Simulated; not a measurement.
# AcN (WC type): from the first guess to the electronic structure, part 3 of 4

Aim: bring AcN (WC type) to zero pressure, then compute its bands, density of states and charges. The start comes from a prototype table, not from a measured structure.

DFT PBEsol, scalar-relativistic, plane waves, PAW.

## Step 7: Stepping to 19.632 Å³/atom, shape and atoms relaxed (PBEsol, 6×6×6 mesh)

Input file input.yaml:

```yaml
crystal:
  lattice:
    - [3.6818284488, 1.0e-10, 0.0]
    - [-1.8409142245, 3.188556969, 0.0]
    - [0.0, 0.0, 3.3445562803]
  atoms:
    - { symbol: Ac, position: [0.0, 0.0, 0.0] }
    - { symbol: "N", position: [0.6666666667, 0.3333333333, 0.5] }
basis:
  ecutwfc: 600
  ecutrho_ratio: 5
kpoints:
  mp_grid: { grid: [6, 6, 6] }
hamiltonian:
  xc: pbesol
scf:
  occupations: { method: gaussian, width: 0.05 }
output:
  forces: true
  stress: true
  eigenvalues: true
relax:
  f_tol: 0.04
  max_steps: 40
  cell: { stress_tol: 0.4, fix: [volume] }
```

Run with:

```bash
> dft run input.yaml --threads 4 --pin off --max-ram 4096MiB --backend cpu --events-out ev --progress --plain --runs-dir out
```

The program printed:

```text
Warning: RAYON_NUM_THREADS=4 ignored (pool sized by the plan → 4); use --threads N
Engine: dft, aarch64-unknown-linux-gnu
Pseudopotentials: kind: paw
Pseudopotential: Ac, paw, valence charge 21, recommended cutoff 590 eV (normal), Ac.paw
Pseudopotential: N, paw, valence charge 5, recommended cutoff 420 eV (normal), N.paw
Functional definition: PBEsol
  exchange = pbesol_x
  correlation = pbesol_c
Crystal: 2 atoms, lattice volume = 39.264 Å³
Basis set: ecut = 600 eV, 1315 PW (Γ), exchange–correlation on 72×72×60 points (8 copies of the dense FFT grid, shifted against one another)
Bands: 17, of which v1, the nominal top of the filled ones, is band 13 counted from 1 (12 counted from 0)
Symmetry: 12 space group operations
Space group: P-6m2 (ITA 187), of the structure as read, at distance tolerance 3.4e-5 Å
k-points: 28 of 216 (time reversal used)
Non-local potential: Ac, projectors of the file, l = 0: 3, l = 1: 3, l = 2: 3, l = 3: 3
Non-local potential: N, projectors of the file, l = 0: 2, l = 1: 2, l = 2: 1
PAW form: soft (Blöchl's): semilocal exchange-correlation on the pseudo side does not see the compensation charge
PAW frozen core: Ac, regenerated for the run's functional, and the local potential with it (the file was generated under x = pbe(κ = 0.804, μ = 0.2195149727645171), c = pbe(β = 0.06672455060314922))
PAW frozen core: N, regenerated for the run's functional, and the local potential with it (the file was generated under x = pbe(κ = 0.804, μ = 0.2195149727645171), c = pbe(β = 0.06672455060314922))
PAW one-centre angular grid: Ac, 590 points (default); XC on 64 Gauss nodes
PAW one-centre angular grid: N, 110 points (default); XC on 64 Gauss nodes
Initial density: superposition of atomic densities (chi_scale 0.1, normalization cell, long waves kept (reshape's long-wave potential 0.00 eV rms))
Initial wavefunctions: pseudopotential atomic-orbital guess
Functional: x = pbesol(κ = 0.804, μ = 0.12345679012345678), c = pbesol(β = 0.046)
SCF iter   1: F=—  HF=-16238.847352 eV  |F-HF|=—  |Δ(HF+E_count)|=         —  Δρ=3.68e-2  dr2=5.13e-1  ethr=3.10e-3  ⟨swp⟩=10.1  Hψ=3394  notcnv=0
preconditioner: auto → none  [insulator: Δε(μ)=0.308 eV  Ē_g=12.441 eV  σ=0.050 eV  W_gap=0.50  n_scr=8 (ndim 8)  ℏωp=22.2 eV  f_vac=0.000  D(μ)=0.21/eV (n_scr^D=0)  ε∞_Penn≈4.2]
SCF iter   2: F=—  HF=-16238.743015 eV  |F-HF|=—  |Δ(HF+E_count)|=   1.04e-1  Δρ=2.01e-2  dr2=9.41e-2  ethr=1.97e-3  ⟨swp⟩=2.2  Hψ=819  notcnv=0
SCF iter   3: F=—  HF=-16238.771072 eV  |F-HF|=—  |Δ(HF+E_count)|=   2.81e-2  Δρ=1.77e-2  dr2=1.73e-1  ethr=3.62e-4  ⟨swp⟩=3.1  Hψ=828  notcnv=0
SCF iter   4: F=—  HF=-16238.736040 eV  |F-HF|=—  |Δ(HF+E_count)|=   3.50e-2  Δρ=2.47e-3  dr2=1.13e-3  ethr=3.62e-4  ⟨swp⟩=2.3  Hψ=717  notcnv=0
SCF iter   5: F=—  HF=-16238.736381 eV  |F-HF|=—  |Δ(HF+E_count)|=   3.41e-4  Δρ=4.13e-4  dr2=2.44e-5  ethr=4.34e-6  ⟨swp⟩=2.2  Hψ=732  notcnv=0
SCF iter   6: F=—  HF=-16238.736377 eV  |F-HF|=—  |Δ(HF+E_count)|=   4.00e-6  Δρ=7.31e-5  dr2=2.14e-6  ethr=9.40e-8  ⟨swp⟩=2.2  Hψ=718  notcnv=0
SCF iter   7: F=-16238.736377 eV  HF=-16238.736378 eV  |F-HF|=4.02e-8  |Δ(HF+E_count)|=   1.96e-7  Δρ=1.57e-5  dr2=6.96e-8  ethr=3.85e-10  ⟨swp⟩=6.4  Hψ=2997  notcnv=0
SCF 1 converged in 7 iterations: F = -16238.736377 eV  dr2 = 6.96e-8
relax step   1: F+E_penalty+E_count = -16238.73637748 eV  Δ(F+E_penalty+E_count) = +0.000e0 eV  max|allowed force component| = 1.295e-16 eV/Å  Δτ_max = 0.0000 Å  P = -1.750 GPa  Ω = 39.264 Å³  fix = [volume]  reactions: volume -1.750 GPa  (7 SCF iters, dr2 threshold 1.00e-7 eV, accepted)
[... 12 lines left out ...]
relax step   2: F+E_penalty+E_count = -16238.73169340 eV  Δ(F+E_penalty+E_count) = +4.684e-3 eV  max|allowed force component| = 1.203e-16 eV/Å  Δτ_max = 0.0000 Å  P = -2.018 GPa  Ω = 39.264 Å³  energy of the carried Pulay correction = -4.677e-7 eV  fix = [volume]  (6 SCF iters, dr2 threshold 2.00e-7 eV, rejected (line search))
[... 9 lines left out ...]
relax step   3: F+E_penalty+E_count = -16238.73665646 eV  Δ(F+E_penalty+E_count) = -2.790e-4 eV  max|allowed force component| = 7.401e-17 eV/Å  Δτ_max = 0.0000 Å  P = -1.802 GPa  Ω = 39.264 Å³  energy of the carried Pulay correction = -8.991e-8 eV  fix = [volume]  reactions: volume -1.802 GPa  (6 SCF iters, accepted)
[... 15 lines left out ...]
relax step   4: F+E_penalty+E_count = -16238.73665685 eV  Δ(F+E_penalty+E_count) = -3.930e-7 eV  max|allowed force component| = 5.551e-17 eV/Å  Δτ_max = 0.0000 Å  P = -1.802 GPa  Ω = 39.264 Å³  fix = [volume]  reactions: volume -1.802 GPa  stress off target by 5.34e-3 GPa on what of the cell is left free  SCF on the basis re-selected at this cell (its energy is not comparable with the rows above)  (7 SCF iters)
basis re-selected at this cell: Δ(F+E_penalty+E_count) = -3.930e-7 eV, ΔP = -0.000 GPa vs the last step (what re-selecting the basis moved, of the pressure what is left beyond the Pulay correction that the steps carried, after the strain that the cell walked since its last selection, with what the two solves' SCF thresholds leave and, on support functions, any second-order correction that the steps lacked; it is no measure of the basis error at this ecutwfc). This SCF's stress stands 5.34e-3 GPa from its target on what of the cell is left free (relax.cell.stress_tol is 4.00e-1 GPa) and its largest allowed force component is 5.55e-17 eV/Å (relax.f_tol is 4.00e-2 eV/Å): within both
SCF converged after 7 iterations
Free energy (F): -16238.736657 eV
Harris-Foulkes:  -16238.736657 eV  (|F-HF|=1.82e-12)
Internal energy: -16238.736147 eV  (E = F + TS)
E sigma→0 (E₀):  -16238.736402 eV
Entropy (-TS):   -0.000510 eV (-0.255 meV/atom)
Fermi energy:    15.648030 eV
--- Per-component energies (eV) ---
  E_band       = -516.224175
  E_kinetic    = 528.338324
  E_local      = -3110.272256  (includes V_loc(G=0)·N_el)
  E_nonlocal   = 680.644597
  E_hartree    = 1071.444089
  E_xc         = -674.843216
  E_vxc        = -301.885674  (∫ρ·V_xc dr)
  E_paw        = -11601.045977  (= ΣΔE_a)
  E_vpaw       = -455.937983  (= ΣTr[D̂ρ^β])
  E_aug_tail   = 0.000638  (compensation charges beyond the density's cutoff)
  E_ewald      = -3133.268254
  E_core_change = 0.265908  (= ΣΔE_core)
  E_smearing   = -0.000510  (= −TS)
  E_closure    = 0.000000  (closes the sum)
  Σ components = -16238.736657   (vs F -16238.736657, Δ=0.00e0)
--- Forces (eV/Å), atoms counted from 1 ---
  atom   1  Ac    -0.00000000    -0.00000000     0.00000000
  atom   2  N     -0.00000000     0.00000000     0.00000000
  max |Σ_I F_I| component: 1.30e-16 eV/Å
--- Stress (GPa, compression-positive) ---
       -1.798865      -0.000000       0.000000
       -0.000000      -1.798865       0.000000
        0.000000       0.000000      -1.806881
  P = ⅓ Tr σ = -1.8015 GPa (-18.015 kbar)
--- Band table (eV; the first three rows and the last of 28) ---
  k-point 0: bands = ["-57.6350", "-57.6350", "-57.6342", "-57.6148", "-57.6148", "-18.9091", "2.1372", "2.1372", "2.4326", "2.9581", "13.8038", "13.8038", "15.0831", "15.4299", "16.6822", "20.3365", "20.3365"]
  k-point 1: bands = ["-57.6350", "-57.6350", "-57.6328", "-57.6151", "-57.6151", "-18.8481", "0.8581", "2.2276", "2.2276", "4.1918", "13.8578", "13.8578", "13.9531", "16.2651", "17.6185", "19.7386", "19.7386"]
  k-point 2: bands = ["-57.6349", "-57.6349", "-57.6299", "-57.6156", "-57.6156", "-18.7224", "-0.6426", "2.4163", "2.4163", "5.1693", "12.3772", "13.9222", "13.9222", "17.3659", "19.0074", "19.0074", "19.9106"]
  k-point 27: bands = ["-57.6341", "-57.6341", "-57.6277", "-57.6161", "-57.6161", "-18.4613", "0.1444", "0.9189", "1.1082", "3.1776", "11.5662", "14.1000", "15.6749", "18.8797", "20.0542", "20.1124", "20.8348"]
--- Relaxed structure (3 steps of the walk, 2 accepted, 1 SCFs on fresh bases) ---
  F+E_penalty+E_count = -16238.73665685 eV   max|allowed force component| = 5.551e-17 eV/Å   (the final SCF, on the basis selected at the relaxed cell)
  cell:  # Å, volume = 39.2642 Å³
    - [3.677477549147983, 1.0760765377452078e-10, 0.0]
    - [-1.8387387746671828, 3.1847889793552864, 0.0]
    - [0.0, 0.0, 3.352474989181909]
  atoms:
    - { symbol: Ac, position: [-3.700743415524895e-17, -1.2885611224280246e-33, 0.0] }
    - { symbol: N, position: [0.6666666666666667, 0.3333333333333333, 0.5] }
```

Run time: 4.2 s. Hardware: 4 threads of Arm Neoverse V2, shared host; peak memory 0.43 GiB.

How the relaxation went:

| step | energy from step 1 (meV/atom) | largest force component (eV/Å) | pressure (GPa) | volume (Å³/atom) |
| --- | --- | --- | --- | --- |
| 1 | 0.0 | 0.000 | -1.75 | 19.632 |
| 2 | 2.3 | 0.000 | -2.02 | 19.632 |
| 3 | -0.1 | 0.000 | -1.80 | 19.632 |
| 4 | -0.1 | 0.000 | -1.80 | 19.632 |

Step 1 is the start. Step 2 was tried and not accepted. Step 4 repeats the geometry before it on a plane-wave basis chosen anew for the final cell, which leaves the energy as it was.

Result: volume 19.632 Å³/atom, pressure -1.80 GPa, metallic.

## Step 8: Volume 19.286 Å³/atom, shape and atoms relaxed (PBEsol, 6×6×6 mesh)

Edit input.yaml of step 7 so:

```diff
@@ -2,5 +2,5 @@
   lattice:
-    - [3.6818284488, 1.0e-10, 0.0]
-    - [-1.8409142245, 3.188556969, 0.0]
-    - [0.0, 0.0, 3.3445562803]
+    - [3.6557650422, 1.0e-10, 0.0]
+    - [-1.8278825212, 3.1659853968, 0.0]
+    - [0.0, 0.0, 3.3326813574]
   atoms:
@@ -22,4 +22,4 @@
 relax:
-  f_tol: 0.04
+  f_tol: 0.01
   max_steps: 40
-  cell: { stress_tol: 0.4, fix: [volume] }
+  cell: { stress_tol: 0.1, fix: [volume] }
```

Run with:

```bash
> dft run input.yaml --threads 4 --pin off --max-ram 4096MiB --backend cpu --events-out ev --progress --plain --runs-dir out
```

The program printed (excerpt; [...] marks lines left out):

```text
Warning: RAYON_NUM_THREADS=4 ignored (pool sized by the plan → 4); use --threads N
[...]
Pseudopotentials: kind: paw
Pseudopotential: Ac, paw, valence charge 21, recommended cutoff 590 eV (normal), Ac.paw
Pseudopotential: N, paw, valence charge 5, recommended cutoff 420 eV (normal), N.paw
Functional definition: PBEsol
[...]
Crystal: 2 atoms, lattice volume = 38.573 Å³
[...]
  F+E_penalty+E_count = -16238.74066846 eV   max|allowed force component| = 1.018e-16 eV/Å   (the final SCF, on the basis selected at the relaxed cell)
  cell:  # Å, volume = 38.5728 Å³
    - [3.654076704116014, 1.0768537186322648e-10, 0.0]
    - [-1.827038352151265, 3.1645232530875393, 0.0]
    - [0.0, 0.0, 3.335761748574293]
  atoms:
    - { symbol: Ac, position: [-3.700743415524895e-17, -1.6221847360680844e-33, 0.0] }
    - { symbol: N, position: [0.6666666666666667, 0.33333333333333337, 0.5000000000000001] }
```

Run time: 4.1 s. Hardware: 4 threads of Arm Neoverse V2, shared host; peak memory 0.43 GiB.

How the relaxation went:

| step | energy from step 1 (meV/atom) | largest force component (eV/Å) | pressure (GPa) | volume (Å³/atom) |
| --- | --- | --- | --- | --- |
| 1 | 0.0 | 0.000 | -0.01 | 19.286 |
| 2 | 0.4 | 0.000 | -0.12 | 19.286 |
| 3 | 0.0 | 0.000 | -0.03 | 19.286 |
| 4 | 0.0 | 0.000 | -0.03 | 19.286 |

Step 1 is the start. Step 2 was tried and not accepted. Step 4 repeats the geometry before it on a plane-wave basis chosen anew for the final cell, which leaves the energy as it was. The run keeps the 12 symmetry operations that it found, so it can't reach a distortion that breaks them.

In short: volume 19.286 Å³/atom, pressure -0.03 GPa, metallic.

## Step 9: The same volume on a finer mesh, shape and atoms relaxed

Edit input.yaml of step 8 so:

```diff
@@ -2,5 +2,5 @@
   lattice:
-    - [3.6557650422, 1.0e-10, 0.0]
-    - [-1.8278825212, 3.1659853968, 0.0]
-    - [0.0, 0.0, 3.3326813574]
+    - [3.6540767041, 1.0e-10, 0.0]
+    - [-1.8270383522, 3.1645232531, 0.0]
+    - [0.0, 0.0, 3.3357617486]
   atoms:
@@ -12,3 +12,3 @@
 kpoints:
-  mp_grid: { grid: [6, 6, 6] }
+  mp_grid: { grid: [10, 10, 10] }
 hamiltonian:
```

Run with:

```bash
> dft run input.yaml --threads 4 --pin off --max-ram 4096MiB --backend cpu --events-out ev --progress --plain --runs-dir out
```

The program printed (excerpt; [...] marks lines left out):

```text
Warning: RAYON_NUM_THREADS=4 ignored (pool sized by the plan → 4); use --threads N
[...]
Pseudopotentials: kind: paw
Pseudopotential: Ac, paw, valence charge 21, recommended cutoff 590 eV (normal), Ac.paw
Pseudopotential: N, paw, valence charge 5, recommended cutoff 420 eV (normal), N.paw
Functional definition: PBEsol
[...]
Crystal: 2 atoms, lattice volume = 38.573 Å³
[...]
  F+E_penalty+E_count = -16238.74098390 eV   max|allowed force component| = 1.272e-16 eV/Å   (the final SCF, on the basis selected at the relaxed cell)
  cell:  # Å, volume = 38.5728 Å³
    - [3.655156128623811, 1.366428864260687e-10, -1.996746788947106e-20]
    - [-1.8275780644302415, 3.16545806211828, 9.983733945381978e-21]
    - [-1.8228056222006682e-20, 0.0, 3.333791834760329]
  atoms:
    - { symbol: Ac, position: [-3.700743415524893e-17, 1.622934252546175e-34, 6.735847574829926e-35] }
    - { symbol: N, position: [0.6666666666666663, 0.3333333333333332, 0.49999999999999994] }
```

It took 11 s on 4 threads of Arm Neoverse V2, shared host; peak memory 0.51 GiB.

How the relaxation went:

| step | energy from step 1 (meV/atom) | largest force component (eV/Å) | pressure (GPa) | volume (Å³/atom) |
| --- | --- | --- | --- | --- |
| 1 | 0.0 | 0.000 | 0.01 | 19.286 |
| 2 | 0.2 | 0.000 | 0.07 | 19.286 |
| 3 | 0.0 | 0.000 | 0.02 | 19.286 |
| 4 | 0.0 | 0.000 | 0.02 | 19.286 |

Step 1 is the start. Step 2 was tried and not accepted. Step 4 repeats the geometry before it on a plane-wave basis chosen anew for the final cell, which leaves the energy as it was. The run keeps the 12 symmetry operations that it found, so it can't reach a distortion that breaks them.

Read off: volume 19.286 Å³/atom, pressure 0.02 GPa, metallic.

## Step 10: The way to zero pressure

| step | level | mesh | relaxed | volume (Å³/atom) | pressure (GPa) |
| --- | --- | --- | --- | --- | --- |
| 2 | PBEsol | 6×6×6 | nothing | 24.103 | -15.34 |
| 3 | PBEsol | 6×6×6 | shape, atoms | 24.103 | -14.82 |
| 4 | PBEsol | 6×6×6 | shape, atoms | 22.898 | -12.67 |
| 5 | PBEsol | 6×6×6 | shape, atoms | 21.753 | -9.86 |
| 6 | PBEsol | 6×6×6 | shape, atoms | 20.665 | -6.26 |
| 7 | PBEsol | 6×6×6 | shape, atoms | 19.632 | -1.80 |
| 8 | PBEsol | 6×6×6 | shape, atoms | 19.286 | -0.03 |
| 9 | PBEsol | 10×10×10 | shape, atoms | 19.286 | 0.02 |

How the cell compares, before and after:

| cell as typed | before | after | change |
| --- | --- | --- | --- |
| a (Å) | 3.849 | 3.655 | -5.0 % |
| b (Å) | 3.849 | 3.655 | -5.0 % |
| c (Å) | 3.757 | 3.334 | -11.3 % |
| volume (Å³/atom) | 24.103 | 19.286 | -20.0 % |
| shortest distance (Å) | 2.910 | 2.689 | -7.6 % |
| space group | P-6m2 | P-6m2 | same |

(Part 3 of 4 ends here.)
